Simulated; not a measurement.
# Al5InN6: from a guess to a relaxed structure, part 3 of 4

The task: take a trial cell of Al5InN6 to zero force and stress.

DFT PBE, scalar-relativistic, plane waves, PAW.

## (5) Coarse relaxation, continued

The end of the coarse run is made exact in the group found at a tolerance of 0.06 Å and reduced to its primitive cell.

File input.yaml:

```yaml
crystal:
  lattice:
    - [2.9522485618, 0.0, 0.0]
    - [-1.4761242809, 2.5567222528, 0.0]
    - [0.0, 0.0, 14.5967784615]
  atoms:
    - { symbol: Al, position: [0.0, 0.0, 0.0] }
    - { symbol: Al, position: [0.3333333333, 0.6666666667, 0.839591812] }
    - { symbol: Al, position: [0.6666666667, 0.3333333333, 0.6789805575] }
    - { symbol: Al, position: [0.3333333333, 0.6666666667, 0.3210194425] }
    - { symbol: Al, position: [0.6666666667, 0.3333333333, 0.160408188] }
    - { symbol: In, position: [0.0, 0.0, 0.5] }
    - { symbol: "N", position: [0.6666666667, 0.3333333333, 0.9198191904] }
    - { symbol: "N", position: [0.0, 0.0, 0.7595187009] }
    - { symbol: "N", position: [0.3333333333, 0.6666666667, 0.6026386265] }
    - { symbol: "N", position: [0.6666666667, 0.3333333333, 0.3973613735] }
    - { symbol: "N", position: [0.0, 0.0, 0.2404812991] }
    - { symbol: "N", position: [0.3333333333, 0.6666666667, 0.0801808096] }
basis:
  ecutwfc: 420
kpoints:
  mp_grid: { grid: [6, 6, 2] }
hamiltonian:
  xc: pbe
scf:
  occupations: { method: gaussian, width: 0.1 }
  lower_state_search: "off"
output:
  forces: true
  stress: true
  eigenvalues: true
relax:
  adjacent_minimum: "off"
  f_tol: 0.04
  max_steps: 70
  cell: { stress_tol: 0.4 }
```

Launch:

```console
$ dft run input.yaml --threads 1 --pin off --max-ram 2560MiB --backend cpu --events-out ev --progress --plain --runs-dir out
```

The log of the run:

```text
Warning: RAYON_NUM_THREADS=1 ignored (pool sized by the plan → 1); use --threads N
Engine: dft, aarch64-unknown-linux-gnu
Pseudopotentials: kind: paw
Pseudopotential: Al, paw, valence charge 3, recommended cutoff 420 eV (normal), Al.paw
Pseudopotential: In, paw, valence charge 13, recommended cutoff 420 eV (normal), In.paw
Pseudopotential: N, paw, valence charge 5, recommended cutoff 420 eV (normal), N.paw
Functional definition: PBE
  parameter kappa = 0.804
  parameter beta = 0.06672455060314922
  exchange = pbe_x(kappa = kappa, mu = beta*pi^2/3)
  correlation = pbe_c(beta = beta)
Crystal: 12 atoms, lattice volume = 110.178 Å³
Basis set: ecut = 420 eV, 2137 PW (Γ), exchange–correlation on 40×40×200 points (8 copies of the dense FFT grid, shifted against one another)
Bands: 41, of which v1, the nominal top of the filled ones, is band 29 counted from 1 (28 counted from 0)
Symmetry: 12 space group operations
Space group: P-3m1 (ITA 164), of the structure as read, at distance tolerance 4.8e-5 Å
k-points: 14 of 72
Non-local potential: Al, projectors of the file, l = 0: 2, l = 1: 2, l = 2: 1
Non-local potential: In, projectors of the file, l = 0: 2, l = 1: 2, l = 2: 2, l = 3: 2
Non-local potential: N, projectors of the file, l = 0: 2, l = 1: 2, l = 2: 1
PAW form: soft (Blöchl's): semilocal exchange-correlation on the pseudo side does not see the compensation charge
PAW one-centre angular grid: Al, 110 points (default); XC on 64 Gauss nodes
PAW one-centre angular grid: In, 590 points (default); XC on 64 Gauss nodes
PAW one-centre angular grid: N, 110 points (default); XC on 64 Gauss nodes
Initial density: superposition of atomic densities (neutral atoms: chi_scale 0, normalization atom), corrected by the library's trained network
Initial wavefunctions: pseudopotential atomic-orbital guess
Functional: x = pbe(κ = 0.804, μ = 0.2195149727645171), c = pbe(β = 0.06672455060314922)
SCF iter   1: F=—  HF=-10599.634062 eV  |F-HF|=—  |Δ(HF+E_count)|=         —  Δρ=2.24e-3  dr2=2.45e-2  ethr=1.77e-3  ⟨swp⟩=8.6  Hψ=3025  notcnv=0  defer=17
preconditioner: auto → none  [insulator: Δε(μ)=2.820 eV  Ē_g=14.837 eV  σ=0.100 eV  W_gap=1.00  n_scr=10 (ndim 8)  ℏωp=26.9 eV  f_vac=0.000  D(μ)=0.00/eV (n_scr^D=0)  ε∞_Penn≈4.3]
SCF iter   2: F=—  HF=-10599.629901 eV  |F-HF|=—  |Δ(HF+E_count)|=   4.16e-3  Δρ=1.06e-3  dr2=5.05e-3  ethr=4.22e-5  ⟨swp⟩=1.2  Hψ=741  notcnv=0  defer=26
SCF iter   3: F=—  HF=-10599.629161 eV  |F-HF|=—  |Δ(HF+E_count)|=   7.40e-4  Δρ=4.26e-4  dr2=3.62e-4  ethr=8.70e-6  ⟨swp⟩=2.0  Hψ=629  notcnv=0  defer=26
SCF iter   4: F=—  HF=-10599.629090 eV  |F-HF|=—  |Δ(HF+E_count)|=   7.11e-5  Δρ=1.71e-4  dr2=2.15e-5  ethr=6.24e-7  ⟨swp⟩=2.0  Hψ=729  notcnv=0  defer=26
SCF iter   5: F=—  HF=-10599.629200 eV  |F-HF|=—  |Δ(HF+E_count)|=   1.10e-4  Δρ=3.93e-5  dr2=1.94e-6  ethr=3.70e-8  ⟨swp⟩=2.1  Hψ=851  notcnv=0  defer=29
SCF iter   6: F=-10599.629199 eV  HF=-10599.629199 eV  |F-HF|=5.52e-9  |Δ(HF+E_count)|=   3.41e-7  Δρ=6.05e-6  dr2=2.79e-8  ethr=1.72e-10  ⟨swp⟩=12.8  Hψ=3491  notcnv=0
SCF 1 converged in 6 iterations: F = -10599.629199 eV  dr2 = 2.79e-8
relax step   1: F+E_penalty+E_count = -10599.62919940 eV  Δ(F+E_penalty+E_count) = +0.000e0 eV  max|allowed force component| = 3.366e-3 eV/Å  Δτ_max = 0.0000 Å  P = +0.026 GPa  Ω = 110.178 Å³  (6 SCF iters, dr2 threshold 1.00e-7 eV, accepted)
Initial density: handed on by an earlier stage of this run
Initial wavefunctions: pseudopotential atomic-orbital guess (no wavefunctions were taken with the density)
iter 1 solved again at ethr=2.06e-8 eV; its pass at ethr=3.10e-3 eV (dr2=1.19e-5 eV) is discarded
SCF iter   1: F=—  HF=-10599.629079 eV  |F-HF|=—  |Δ(HF+E_count)|=         —  Δρ=6.29e-6  dr2=2.92e-8  ethr=2.06e-8  ⟨swp⟩=3.2  Hψ=4765  notcnv=0
preconditioner: auto → none  [insulator: Δε(μ)=2.821 eV  Ē_g=14.862 eV  σ=0.100 eV  W_gap=1.00  n_scr=10 (ndim 8)  ℏωp=26.9 eV  f_vac=0.000  D(μ)=0.00/eV (n_scr^D=0)  ε∞_Penn≈4.3]
SCF iter   2: F=—  HF=-10599.629199 eV  |F-HF|=—  |Δ(HF+E_count)|=   1.21e-4  Δρ=3.06e-6  dr2=5.59e-9  ethr=1.32e-11  ⟨swp⟩=8.9  Hψ=3105  notcnv=0
iter 3 did not close the SCF: its close was put off for the readings that it lacked (scf_convergence_deferred on its scf_iter line)
SCF iter   3: F=-10599.629199 eV  HF=-10599.629199 eV  |F-HF|=2.62e-10  |Δ(HF+E_count)|=   1.67e-9  Δρ=1.27e-6  dr2=9.43e-10  ethr=9.64e-12  ⟨swp⟩=2.6  Hψ=858  notcnv=0
iter 4 did not close the SCF: its close was put off for the readings that it lacked (scf_convergence_deferred on its scf_iter line)
SCF iter   4: F=-10599.629199 eV  HF=-10599.629199 eV  |F-HF|=9.46e-11  |Δ(HF+E_count)|=  4.69e-10  Δρ=2.19e-7  dr2=1.19e-10  ethr=1.63e-12  ⟨swp⟩=2.1  Hψ=805  notcnv=0
iter 5 did not close the SCF: its close was put off for the readings that it lacked (scf_convergence_deferred on its scf_iter line)
SCF iter   5: F=-10599.629199 eV  HF=-10599.629199 eV  |F-HF|=5.46e-12  |Δ(HF+E_count)|=  2.36e-11  Δρ=6.04e-8  dr2=6.07e-12  ethr=1.00e-12  ⟨swp⟩=1.0  Hψ=574  notcnv=0
SCF iter   6: F=-10599.629199 eV  HF=-10599.629199 eV  |F-HF|=3.64e-12  |Δ(HF+E_count)|=  1.82e-12  Δρ=2.18e-8  dr2=6.12e-13  ethr=1.00e-12  ⟨swp⟩=1.0  Hψ=1204  notcnv=0
SCF 2 converged in 6 iterations: F = -10599.629199 eV  dr2 = 6.12e-13
relax step   2: F+E_penalty+E_count = -10599.62919941 eV  Δ(F+E_penalty+E_count) = -6.967e-9 eV  max|allowed force component| = 3.278e-3 eV/Å  Δτ_max = 0.0000 Å  P = +0.026 GPa  Ω = 110.178 Å³  stress off target by 3.06e-2 GPa  SCF on the basis re-selected at this cell (its energy is not comparable with the rows above)  (6 SCF iters)
basis re-selected at this cell: Δ(F+E_penalty+E_count) = -6.967e-9 eV, ΔP = -0.000 GPa vs the last step (what re-selecting the basis moved, of the pressure what is left beyond the Pulay correction that the steps carried, after the strain that the cell walked since its last selection, with what the two solves' SCF thresholds leave and, on support functions, any second-order correction that the steps lacked; it is no measure of the basis error at this ecutwfc). This SCF's stress stands 3.06e-2 GPa from its target on what of the cell is left free (relax.cell.stress_tol is 4.00e-1 GPa) and its largest allowed force component is 3.28e-3 eV/Å (relax.f_tol is 4.00e-2 eV/Å): within both
SCF converged after 6 iterations
Free energy (F): -10599.629199 eV
Harris-Foulkes:  -10599.629199 eV  (|F-HF|=3.64e-12)
Internal energy: -10599.629199 eV  (E = F + TS)
E sigma→0 (E₀):  -10599.629199 eV
Fermi energy:    12.831370 eV
--- Per-component energies (eV) ---
  E_band       = 227.924982
  E_kinetic    = 1180.377777
  E_local      = -3223.346438  (includes V_loc(G=0)·N_el)
  E_nonlocal   = 686.407569
  E_hartree    = 1374.211515
  E_xc         = -788.004168
  E_vxc        = -721.403062  (∫ρ·V_xc dr)
  E_paw        = -7259.343993  (= ΣΔE_a)
  E_vpaw       = -442.534477  (= ΣTr[D̂ρ^β])
  E_aug_tail   = 0.000605  (compensation charges beyond the density's cutoff)
  E_ewald      = -2569.932066
  E_smearing   = -0.000000  (= −TS)
  E_closure    = 0.000000  (closes the sum)
  Σ components = -10599.629199   (vs F -10599.629199, Δ=0.00e0)
--- Forces (eV/Å), atoms counted from 1 ---
  atom   1  Al    -0.00000000    -0.00000000     0.00000000
  atom   2  Al     0.00000000    -0.00000000    -0.00172400
  atom   3  Al     0.00000000     0.00000000    -0.00176164
  atom   4  Al     0.00000000    -0.00000000     0.00176164
  atom   5  Al     0.00000000     0.00000000     0.00172400
  atom   6  In    -0.00000000     0.00000000     0.00000000
  atom   7  N     -0.00000000    -0.00000000     0.00042638
  atom   8  N      0.00000000    -0.00000000     0.00327766
  atom   9  N      0.00000000     0.00000000     0.00254988
  atom  10  N     -0.00000000    -0.00000000    -0.00254988
  atom  11  N     -0.00000000     0.00000000    -0.00327766
  atom  12  N      0.00000000     0.00000000    -0.00042638
  max |Σ_I F_I| component: 3.79e-19 eV/Å
--- Stress (GPa, compression-positive) ---
        0.030633      -0.000000       0.000000
        0.000000       0.030633       0.000000
        0.000000       0.000000       0.016327
  P = ⅓ Tr σ = 0.0259 GPa (0.259 kbar)
--- Band table (eV; the first three rows and the last of 14) ---
  k-point 0: bands = ["-5.5296", "-5.0656", "-4.9553", "-3.7430", "-3.5341", "-3.0235", "-2.9648", "-2.9648", "-2.5199", "-2.3540", "-2.3540", "3.3885", "5.2347", "5.4130", "8.6357", "8.9790", "10.3280", "10.3280", "10.4511", "10.4511", "10.7816", "10.7816", "10.9204", "10.9204", "11.2647", "11.2647", "11.3085", "11.3899", "11.3899", "14.4716", "16.7402", "16.8247", "16.9643", "17.2081", "17.2644", "20.1357", "21.6315", "21.6315", "22.0709", "22.2751", "22.2751"]
  k-point 1: bands = ["-5.4193", "-5.3766", "-4.4874", "-4.3064", "-3.0813", "-2.9937", "-2.9647", "-2.9647", "-2.7147", "-2.3540", "-2.3540", "3.7144", "4.2204", "6.9589", "7.0567", "10.2095", "10.3113", "10.3113", "10.5126", "10.5126", "10.6662", "10.6662", "10.7338", "11.0793", "11.0793", "11.1456", "11.1456", "11.4214", "11.4214", "14.6398", "16.4711", "16.8773", "16.8930", "17.2915", "17.3855", "20.0965", "21.6817", "21.6817", "22.0702", "22.0702", "22.3452"]
  k-point 2: bands = ["-5.0709", "-4.6961", "-4.5162", "-3.7227", "-3.1849", "-2.9851", "-2.8275", "-2.7778", "-2.5622", "-2.3965", "-1.7646", "3.8493", "5.4197", "5.7786", "7.8543", "8.2763", "8.5270", "8.9234", "9.2537", "9.5927", "9.7793", "9.9517", "10.0303", "10.2595", "10.4135", "10.7579", "10.9131", "11.2217", "11.2446", "15.0953", "17.8320", "18.0285", "18.1864", "18.3480", "18.6657", "19.7888", "20.2799", "20.4914", "20.7007", "21.1245", "21.4055"]
  k-point 13: bands = ["-3.7963", "-3.7963", "-2.7397", "-2.7397", "-2.4182", "-1.8667", "-1.8667", "-1.8593", "-1.8438", "-0.6776", "-0.6776", "5.0934", "5.1089", "5.1089", "5.3275", "5.3275", "5.4373", "6.4613", "6.5258", "6.5258", "6.5613", "6.8750", "6.8750", "9.3306", "9.3306", "9.4033", "9.4109", "9.4482", "9.4482", "15.7630", "16.6468", "16.6468", "18.3793", "18.4401", "18.4401", "20.0824", "20.0824", "20.9808", "21.0385", "21.1257", "21.1257"]
--- Relaxed structure (1 steps of the walk, 1 accepted, 1 SCFs on fresh bases) ---
  F+E_penalty+E_count = -10599.62919941 eV   max|allowed force component| = 3.278e-3 eV/Å   (the final SCF, on the basis selected at the relaxed cell)
  cell:  # Å, volume = 110.1776 Å³
    - [2.9522485617971865, 0.0, 0.0]
    - [-1.4761242808985933, 2.5567222528024365, 0.0]
    - [0.0, 0.0, 14.5967784615]
  atoms:
    - { symbol: Al, position: [0.0, 0.0, 0.0] }
    - { symbol: Al, position: [0.3333333333333333, 0.6666666666666666, 0.839591812] }
    - { symbol: Al, position: [0.6666666666666666, 0.3333333333333333, 0.6789805575] }
    - { symbol: Al, position: [0.3333333333333333, 0.6666666666666666, 0.32101944250000003] }
    - { symbol: Al, position: [0.6666666666666666, 0.3333333333333333, 0.160408188] }
    - { symbol: In, position: [0.0, 0.0, 0.5] }
    - { symbol: N, position: [0.6666666666666666, 0.3333333333333333, 0.9198191904] }
    - { symbol: N, position: [0.0, 0.0, 0.7595187009] }
    - { symbol: N, position: [0.3333333333333333, 0.6666666666666666, 0.6026386265] }
    - { symbol: N, position: [0.6666666666666666, 0.3333333333333333, 0.3973613735] }
    - { symbol: N, position: [0.0, 0.0, 0.2404812991] }
    - { symbol: N, position: [0.3333333333333333, 0.6666666666666666, 0.0801808096] }
```

Wall time 11 s (1 thread of Arm Neoverse V2, shared host); peak memory 0.38 GiB.

Relaxation path:

```
step  energy from step 1 (eV/cell)  largest force component (eV/Å)  pressure (GPa)  volume (Å³)
   1                        0.0000                          0.0034            0.03       110.18
   2                        0.0000                          0.0033            0.03       110.18
```

Step 1 is the start. Step 2 repeats the geometry before it on a plane-wave basis chosen anew for that cell, so its energy need not be comparable with the rows above.

|  | before | after | change |
| --- | --- | --- | --- |
| a (Å) | 2.952 | 2.952 | 0.0 % |
| b (Å) | 2.952 | 2.952 | 0.0 % |
| c (Å) | 14.597 | 14.597 | 0.0 % |
| volume (Å³/atom) | 9.18 | 9.18 | 0.0 % |
| shortest distance (Å) | 2.036 | 2.036 | 0.0 % |
| space group (0.01 Å) | P-3m1 | P-3m1 | same |

Forces and stress were held to the start's 12 operations: a distortion of lower symmetry was not tested.

(Continued in part 4 of 4.)
